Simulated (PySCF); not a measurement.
# C₅H₆F₂: core binding energies at several levels of theory, part 2 of 4

PySCF 2.14.0. Atoms count from 0. The steps go on from the part before.

### 5 Core-electron binding energies: PBE0, X2C

Job settings and geometry (Å):

```
{"job": {"kind": "xps", "xc": "PBE0"}, "charge": 0, "multiplicity": 1}
F      2.418535    -0.646185    -0.064703
C      1.484644     0.254386    -0.448933
F      2.049154     1.483404    -0.389292
C      0.292877     0.188448     0.466762
C     -0.913230     0.996489     0.046293
C     -1.690058    -0.083966    -0.124140
C     -0.616045    -1.062757     0.282912
H      1.218094     0.049375    -1.502209
H      0.651825     0.354442     1.497050
H     -1.063327     2.072318    -0.071500
H     -2.730526    -0.221551    -0.430408
H     -0.281867    -1.777863    -0.487704
H     -0.803235    -1.623858     1.212345
```

With the program's defaults for keys left out, this is: delta-SCF UKS PBE0, pcX-2 on the ionised atom, pcseg-1 elsewhere, spin-free X2C.

The program printed:

```text
ground state, core basis on atom 0 (F), 159 functions
  cycle   1  E = -393.50233538  |g| = 6.65e-01
  cycle   2  E = -393.43881186  |g| = 9.42e-01
  cycle   3  E = -393.57916924  |g| = 5.57e-02
  cycle   4  E = -393.57951609  |g| = 3.66e-02
  cycle   5  E = -393.57981643  |g| = 8.11e-03
  cycle   6  E = -393.57982870  |g| = 4.00e-03
  cycle   7  E = -393.57983311  |g| = 3.05e-04
  E(ground) = -393.57948015 Eh
hole in F 1s of atom 0
  cycle   1  E = -367.24594675  |g| = 2.60e+00
  cycle   2  E = -367.06492112  |g| = 2.16e+00
  cycle   3  E = -368.03860726  |g| = 5.00e-01
  cycle   4  E = -368.10482051  |g| = 3.07e-01
  cycle   5  E = -368.14283244  |g| = 5.24e-02
  cycle   6  E = -368.14350809  |g| = 2.34e-02
  cycle   7  E = -368.14373534  |g| = 2.64e-03
  cycle   8  E = -368.14373712  |g| = 1.70e-03
  cycle   9  E = -368.14373823  |g| = 6.05e-04
  cycle  10  E = -368.14373832  |g| = 1.69e-04
  E(ion) = -368.14334464 Eh   <S^2> = 0.7555   hole on atom = 1.000   binding energy = 692.153 eV
ground state, core basis on atom 1 (C), 159 functions
  cycle   1  E = -393.53610917  |g| = 9.54e-02
  cycle   2  E = -393.53511063  |g| = 1.10e-01
  cycle   3  E = -393.53699485  |g| = 1.55e-02
  cycle   4  E = -393.53702787  |g| = 5.94e-03
  cycle   5  E = -393.53703537  |g| = 6.12e-04
  cycle   6  E = -393.53703648  |g| = 1.93e-04
  E(ground) = -393.53705006 Eh
hole in C 1s of atom 1
  cycle   1  E = -382.16003084  |g| = 1.51e+00
  cycle   2  E = -379.65710283  |g| = 2.55e+00
  cycle   3  E = -382.51445139  |g| = 6.00e-01
  cycle   4  E = -382.66787625  |g| = 2.67e-01
  cycle   5  E = -382.69323205  |g| = 9.18e-02
  cycle   6  E = -382.69592433  |g| = 3.00e-02
  cycle   7  E = -382.69628454  |g| = 5.81e-03
  cycle   8  E = -382.69629663  |g| = 4.65e-03
  cycle   9  E = -382.69630771  |g| = 1.20e-03
  cycle  10  E = -382.69630900  |g| = 5.59e-04
  cycle  11  E = -382.69630976  |g| = 2.87e-04
  E(ion) = -382.69634527 Eh   <S^2> = 0.7656   hole on atom = 1.000   binding energy = 294.991 eV
ground state, core basis on atom 2 (F), 159 functions
  cycle   1  E = -393.57957938  |g| = 1.11e-01
  cycle   2  E = -393.57940376  |g| = 4.99e-02
  cycle   3  E = -393.57945375  |g| = 4.68e-02
  cycle   4  E = -393.57976389  |g| = 1.71e-03
  cycle   5  E = -393.57976501  |g| = 7.97e-04
  cycle   6  E = -393.57976347  |g| = 1.37e-04
  E(ground) = -393.57953804 Eh
hole in F 1s of atom 2
  cycle   1  E = -367.24615260  |g| = 2.60e+00
  cycle   2  E = -367.26919682  |g| = 2.06e+00
  cycle   3  E = -368.09117980  |g| = 3.91e-01
  cycle   4  E = -368.10579248  |g| = 3.09e-01
  cycle   5  E = -368.14322145  |g| = 3.61e-02
  cycle   6  E = -368.14367271  |g| = 1.89e-02
  cycle   7  E = -368.14384109  |g| = 3.42e-03
  cycle   8  E = -368.14384670  |g| = 1.27e-03
  cycle   9  E = -368.14384714  |g| = 2.07e-04
  E(ion) = -368.14370983 Eh   <S^2> = 0.7555   hole on atom = 1.000   binding energy = 692.144 eV
ground state, core basis on atom 3 (C), 159 functions
  cycle   1  E = -393.53158110  |g| = 8.70e-02
  cycle   2  E = -393.53085664  |g| = 9.36e-02
  cycle   3  E = -393.53223094  |g| = 1.72e-02
  cycle   4  E = -393.53227824  |g| = 3.66e-03
  cycle   5  E = -393.53228084  |g| = 7.95e-04
  cycle   6  E = -393.53228139  |g| = 1.93e-04
  E(ground) = -393.53217963 Eh
hole in C 1s of atom 3
  cycle   1  E = -382.28404218  |g| = 1.53e+00
  cycle   2  E = -381.69514261  |g| = 1.80e+00
  cycle   3  E = -382.79801554  |g| = 3.32e-01
  cycle   4  E = -382.82805387  |g| = 1.90e-01
  cycle   5  E = -382.84266878  |g| = 3.92e-02
  cycle   6  E = -382.84330579  |g| = 1.47e-02
  cycle   7  E = -382.84340040  |g| = 3.23e-03
  cycle   8  E = -382.84340780  |g| = 1.52e-03
  cycle   9  E = -382.84341086  |g| = 6.35e-04
  cycle  10  E = -382.84341109  |g| = 2.54e-04
  E(ion) = -382.84335015 Eh   <S^2> = 0.7642   hole on atom = 1.000   binding energy = 290.858 eV
ground state, core basis on atom 4 (C), 159 functions
  cycle   1  E = -393.53174098  |g| = 6.13e-02
  cycle   2  E = -393.53168773  |g| = 2.69e-02
  cycle   3  E = -393.53173276  |g| = 2.29e-02
  cycle   4  E = -393.53184729  |g| = 4.17e-03
  cycle   5  E = -393.53185142  |g| = 4.62e-04
  E(ground) = -393.53160168 Eh
hole in C 1s of atom 4
  cycle   1  E = -382.29374439  |g| = 1.52e+00
  cycle   2  E = -381.68953821  |g| = 1.79e+00
  cycle   3  E = -382.80413376  |g| = 3.62e-01
  cycle   4  E = -382.84820061  |g| = 1.79e-01
  cycle   5  E = -382.86266576  |g| = 3.91e-02
  cycle   6  E = -382.86340328  |g| = 9.64e-03
  cycle   7  E = -382.86347862  |g| = 5.10e-03
  cycle   8  E = -382.86352581  |g| = 3.03e-03
  cycle   9  E = -382.86355109  |g| = 1.69e-03
  cycle  10  E = -382.86355950  |g| = 8.29e-04
  cycle  11  E = -382.86355994  |g| = 2.85e-04
  E(ion) = -382.86328364 Eh   <S^2> = 0.7850   hole on atom = 1.000   binding energy = 290.300 eV
ground state, core basis on atom 5 (C), 159 functions
  cycle   1  E = -393.53146526  |g| = 6.12e-02
  cycle   2  E = -393.53123331  |g| = 3.70e-02
  cycle   3  E = -393.53127720  |g| = 3.43e-02
  cycle   4  E = -393.53157612  |g| = 1.20e-03
  cycle   5  E = -393.53157668  |g| = 3.35e-04
  E(ground) = -393.53145709 Eh
hole in C 1s of atom 5
  cycle   1  E = -382.29103194  |g| = 1.52e+00
  cycle   2  E = -381.66238012  |g| = 1.80e+00
  cycle   3  E = -382.80302081  |g| = 3.55e-01
  cycle   4  E = -382.84778246  |g| = 1.63e-01
  cycle   5  E = -382.85995924  |g| = 4.10e-02
  cycle   6  E = -382.86080596  |g| = 1.22e-02
  cycle   7  E = -382.86090897  |g| = 5.05e-03
  cycle   8  E = -382.86096822  |g| = 3.28e-03
  cycle   9  E = -382.86099896  |g| = 2.03e-03
  cycle  10  E = -382.86101103  |g| = 9.46e-04
  cycle  11  E = -382.86101100  |g| = 3.38e-04
  E(ion) = -382.86085135 Eh   <S^2> = 0.7882   hole on atom = 1.000   binding energy = 290.362 eV
ground state, core basis on atom 6 (C), 159 functions
  cycle   1  E = -393.53052385  |g| = 5.89e-02
  cycle   2  E = -393.53050450  |g| = 1.80e-02
  cycle   3  E = -393.53049973  |g| = 1.85e-02
  cycle   4  E = -393.53058066  |g| = 3.22e-03
  cycle   5  E = -393.53058187  |g| = 2.24e-04
  E(ground) = -393.53047727 Eh
hole in C 1s of atom 6
  cycle   1  E = -382.28838293  |g| = 1.52e+00
  cycle   2  E = -381.81711063  |g| = 1.70e+00
  cycle   3  E = -382.80788952  |g| = 2.97e-01
  cycle   4  E = -382.83302556  |g| = 1.64e-01
  cycle   5  E = -382.84547430  |g| = 3.76e-02
  cycle   6  E = -382.84611921  |g| = 9.52e-03
  cycle   7  E = -382.84615846  |g| = 3.34e-03
  cycle   8  E = -382.84616509  |g| = 1.72e-03
  cycle   9  E = -382.84616822  |g| = 6.76e-04
  cycle  10  E = -382.84616914  |g| = 2.59e-04
  E(ion) = -382.84610361 Eh   <S^2> = 0.7643   hole on atom = 1.000   binding energy = 290.737 eV
```

It took 59 s on 1 thread of Arm Neoverse V2, shared host; peak memory 0.63 GiB.

The holes in one table. −ε is the ground-state orbital energy:

```csv
hole,stands for,environment,ΔSCF (eV),−ε (eV),⟨S²⟩
F1s on F0,F0,fluorine of a CF2 group,692.15,674.8,0.756
C1s on C1,C1,sp3 CH bonded to 2 F,294.99,282.6,0.766
F1s on F2,F2,fluorine of a CF2 group,692.14,674.8,0.755
C1s on C3,C3,allylic sp3 CH,290.86,279.1,0.764
C1s on C4,C4,alkene CH,290.30,278.8,0.785
C1s on C5,C5,alkene CH,290.36,278.9,0.788
C1s on C6,C6,allylic sp3 CH2,290.74,278.9,0.764
```

### 6 Core holes by ΔSCF: PBE, X2C

Settings changed since step 5:

```diff
@@ -1,2 +1,2 @@
-{"job": {"kind": "xps", "xc": "PBE0"}, "charge": 0, "multiplicity": 1}
+{"job": {"kind": "xps", "xc": "PBE"}, "charge": 0, "multiplicity": 1}
 F      2.418535    -0.646185    -0.064703
```

With the program's defaults for keys left out, this is: delta-SCF UKS PBE, pcX-2 on the ionised atom, pcseg-1 elsewhere, spin-free X2C.

The program printed:

```text
ground state, core basis on atom 0 (F), 159 functions
  cycle   1  E = -393.47059271  |g| = 7.09e-01
  cycle   2  E = -393.28643847  |g| = 1.27e+00
  cycle   3  E = -393.56163209  |g| = 1.06e-01
  cycle   4  E = -393.56329838  |g| = 6.19e-02
  cycle   5  E = -393.56407497  |g| = 2.15e-02
  cycle   6  E = -393.56418103  |g| = 8.12e-03
  cycle   7  E = -393.56419840  |g| = 1.93e-03
  cycle   8  E = -393.56419845  |g| = 3.99e-04
  E(ground) = -393.56378913 Eh
hole in F 1s of atom 0
  cycle   1  E = -367.23778783  |g| = 2.61e+00
  cycle   2  E = -365.39393114  |g| = 2.82e+00
  cycle   3  E = -366.87156779  |g| = 1.51e+00
  cycle   4  E = -368.06998876  |g| = 4.15e-01
  cycle   5  E = -368.08708994  |g| = 3.19e-01
  cycle   6  E = -368.12539348  |g| = 1.64e-01
  cycle   7  E = -368.13888796  |g| = 3.59e-02
  cycle   8  E = -368.13948944  |g| = 6.06e-03
  cycle   9  E = -368.13949867  |g| = 4.07e-03
  cycle  10  E = -368.13950396  |g| = 8.49e-04
  cycle  11  E = -368.13950497  |g| = 2.44e-04
  E(ion) = -368.13904193 Eh   <S^2> = 0.7545   hole on atom = 1.000   binding energy = 691.843 eV
ground state, core basis on atom 1 (C), 159 functions
  cycle   1  E = -393.52021729  |g| = 1.05e-01
  cycle   2  E = -393.51765327  |g| = 1.47e-01
  cycle   3  E = -393.52100409  |g| = 3.01e-02
  cycle   4  E = -393.52108714  |g| = 1.66e-02
  cycle   5  E = -393.52115962  |g| = 2.14e-03
  cycle   6  E = -393.52116062  |g| = 6.19e-04
  cycle   7  E = -393.52116102  |g| = 1.42e-04
  E(ground) = -393.52120350 Eh
hole in C 1s of atom 1
  cycle   1  E = -382.16473628  |g| = 1.52e+00
  cycle   2  E = -374.91942590  |g| = 3.68e+00
  cycle   3  E = -379.78938105  |g| = 2.22e+00
  cycle   4  E = -382.60994905  |g| = 5.13e-01
  cycle   5  E = -382.65503439  |g| = 3.55e-01
  cycle   6  E = -382.69795857  |g| = 1.10e-01
  cycle   7  E = -382.70277079  |g| = 4.54e-02
  cycle   8  E = -382.70376629  |g| = 1.04e-02
  cycle   9  E = -382.70381776  |g| = 3.48e-03
  cycle  10  E = -382.70382212  |g| = 1.36e-03
  cycle  11  E = -382.70382328  |g| = 5.08e-04
  cycle  12  E = -382.70382318  |g| = 1.70e-04
  E(ion) = -382.70389196 Eh   <S^2> = 0.7623   hole on atom = 1.000   binding energy = 294.354 eV
ground state, core basis on atom 2 (F), 159 functions
  cycle   1  E = -393.56384540  |g| = 1.39e-01
  cycle   2  E = -393.56306822  |g| = 8.48e-02
  cycle   3  E = -393.56294218  |g| = 8.98e-02
  cycle   4  E = -393.56411274  |g| = 7.32e-03
  cycle   5  E = -393.56412251  |g| = 1.96e-03
  cycle   6  E = -393.56412457  |g| = 8.33e-04
  cycle   7  E = -393.56412529  |g| = 9.73e-05
  E(ground) = -393.56385798 Eh
hole in F 1s of atom 2
  cycle   1  E = -367.23771424  |g| = 2.61e+00
  cycle   2  E = -365.27677761  |g| = 2.80e+00
  cycle   3  E = -366.46112561  |g| = 1.69e+00
  cycle   4  E = -368.04650605  |g| = 4.92e-01
  cycle   5  E = -368.06984597  |g| = 3.99e-01
  cycle   6  E = -368.12915068  |g| = 1.48e-01
  cycle   7  E = -368.13788202  |g| = 5.30e-02
  cycle   8  E = -368.13925320  |g| = 1.52e-02
  cycle   9  E = -368.13932389  |g| = 6.90e-03
  cycle  10  E = -368.13934335  |g| = 1.35e-03
  cycle  11  E = -368.13934449  |g| = 3.62e-04
  E(ion) = -368.13921012 Eh   <S^2> = 0.7544   hole on atom = 1.000   binding energy = 691.840 eV
ground state, core basis on atom 3 (C), 159 functions
  cycle   1  E = -393.51558510  |g| = 9.11e-02
  cycle   2  E = -393.51408956  |g| = 1.09e-01
  cycle   3  E = -393.51588474  |g| = 3.67e-02
  cycle   4  E = -393.51608031  |g| = 1.32e-02
  cycle   5  E = -393.51612559  |g| = 1.94e-03
  cycle   6  E = -393.51612733  |g| = 6.03e-04
  cycle   7  E = -393.51612553  |g| = 1.05e-04
  E(ground) = -393.51605192 Eh
hole in C 1s of atom 3
  cycle   1  E = -382.28249427  |g| = 1.54e+00
  cycle   2  E = -380.89442811  |g| = 2.32e+00
  cycle   3  E = -382.73945789  |g| = 4.94e-01
  cycle   4  E = -382.75443750  |g| = 4.37e-01
  cycle   5  E = -382.83789155  |g| = 1.04e-01
  cycle   6  E = -382.84200967  |g| = 5.28e-02
  cycle   7  E = -382.84319132  |g| = 6.85e-03
  cycle   8  E = -382.84321089  |g| = 2.55e-03
  cycle   9  E = -382.84321520  |g| = 6.10e-04
  cycle  10  E = -382.84321434  |g| = 3.19e-04
  E(ion) = -382.84319798 Eh   <S^2> = 0.7613   hole on atom = 1.000   binding energy = 290.423 eV
ground state, core basis on atom 4 (C), 159 functions
  cycle   1  E = -393.51593086  |g| = 7.58e-02
  cycle   2  E = -393.51557817  |g| = 4.56e-02
  cycle   3  E = -393.51534456  |g| = 5.39e-02
  cycle   4  E = -393.51600275  |g| = 1.59e-02
  cycle   5  E = -393.51606898  |g| = 1.34e-03
  cycle   6  E = -393.51607040  |g| = 4.20e-04
  E(ground) = -393.51581365 Eh
hole in C 1s of atom 4
  cycle   1  E = -382.29312488  |g| = 1.53e+00
  cycle   2  E = -380.94651478  |g| = 2.24e+00
  cycle   3  E = -382.75973243  |g| = 4.78e-01
  cycle   4  E = -382.81509603  |g| = 3.38e-01
  cycle   5  E = -382.85824747  |g| = 1.07e-01
  cycle   6  E = -382.86272829  |g| = 2.28e-02
  cycle   7  E = -382.86294511  |g| = 6.43e-03
  cycle   8  E = -382.86296691  |g| = 2.36e-03
  cycle   9  E = -382.86296927  |g| = 1.01e-03
  cycle  10  E = -382.86297149  |g| = 6.50e-04
  cycle  11  E = -382.86297131  |g| = 3.79e-04
  E(ion) = -382.86268705 Eh   <S^2> = 0.7725   hole on atom = 1.000   binding energy = 289.886 eV
ground state, core basis on atom 5 (C), 159 functions
  cycle   1  E = -393.51566658  |g| = 7.59e-02
  cycle   2  E = -393.51473641  |g| = 6.42e-02
  cycle   3  E = -393.51443967  |g| = 7.17e-02
  cycle   4  E = -393.51581441  |g| = 5.09e-03
  cycle   5  E = -393.51582071  |g| = 9.39e-04
  cycle   6  E = -393.51581907  |g| = 3.17e-04
  E(ground) = -393.51572117 Eh
hole in C 1s of atom 5
  cycle   1  E = -382.29095635  |g| = 1.53e+00
  cycle   2  E = -380.16787254  |g| = 2.46e+00
  cycle   3  E = -382.65172632  |g| = 6.56e-01
  cycle   4  E = -382.75905969  |g| = 4.85e-01
  cycle   5  E = -382.83988976  |g| = 2.04e-01
  cycle   6  E = -382.85935920  |g| = 5.11e-02
  cycle   7  E = -382.86057912  |g| = 1.42e-02
  cycle   8  E = -382.86065835  |g| = 5.73e-03
  cycle   9  E = -382.86067169  |g| = 2.08e-03
  cycle  10  E = -382.86067400  |g| = 9.49e-04
  cycle  11  E = -382.86067497  |g| = 3.48e-04
  E(ion) = -382.86052411 Eh   <S^2> = 0.7735   hole on atom = 1.000   binding energy = 289.943 eV
ground state, core basis on atom 6 (C), 159 functions
  cycle   1  E = -393.51474573  |g| = 7.29e-02
  cycle   2  E = -393.51463734  |g| = 2.69e-02
  cycle   3  E = -393.51447039  |g| = 3.71e-02
  cycle   4  E = -393.51478734  |g| = 8.90e-03
  cycle   5  E = -393.51481042  |g| = 7.52e-04
  cycle   6  E = -393.51480876  |g| = 3.49e-04
  E(ground) = -393.51472105 Eh
hole in C 1s of atom 6
  cycle   1  E = -382.28665064  |g| = 1.53e+00
  cycle   2  E = -381.08690910  |g| = 2.18e+00
  cycle   3  E = -382.74936423  |g| = 4.61e-01
  cycle   4  E = -382.75332014  |g| = 4.30e-01
  cycle   5  E = -382.84108958  |g| = 9.70e-02
  cycle   6  E = -382.84498261  |g| = 4.19e-02
  cycle   7  E = -382.84562763  |g| = 1.00e-02
  cycle   8  E = -382.84566723  |g| = 2.85e-03
  cycle   9  E = -382.84567124  |g| = 9.33e-04
  cycle  10  E = -382.84567100  |g| = 4.54e-04
  E(ion) = -382.84563899 Eh   <S^2> = 0.7614   hole on atom = 1.000   binding energy = 290.321 eV
```

Run time: 32 s. Hardware: 1 thread of Arm Neoverse V2, shared host; peak memory 0.58 GiB.

Binding energies by hole, beside the orbital energy of the ground state; the difference holds orbital relaxation and, for a density functional, its self-interaction error:

```csv
hole,stands for,environment,ΔSCF (eV),−ε (eV),⟨S²⟩
F1s on F0,F0,fluorine of a CF2 group,691.84,660.7,0.754
C1s on C1,C1,sp3 CH bonded to 2 F,294.35,273.2,0.762
F1s on F2,F2,fluorine of a CF2 group,691.84,660.7,0.754
C1s on C3,C3,allylic sp3 CH,290.42,269.8,0.761
C1s on C4,C4,alkene CH,289.89,269.5,0.772
C1s on C5,C5,alkene CH,289.94,269.6,0.773
C1s on C6,C6,allylic sp3 CH2,290.32,269.7,0.761
```

(Part 2 of 4 ends here.)
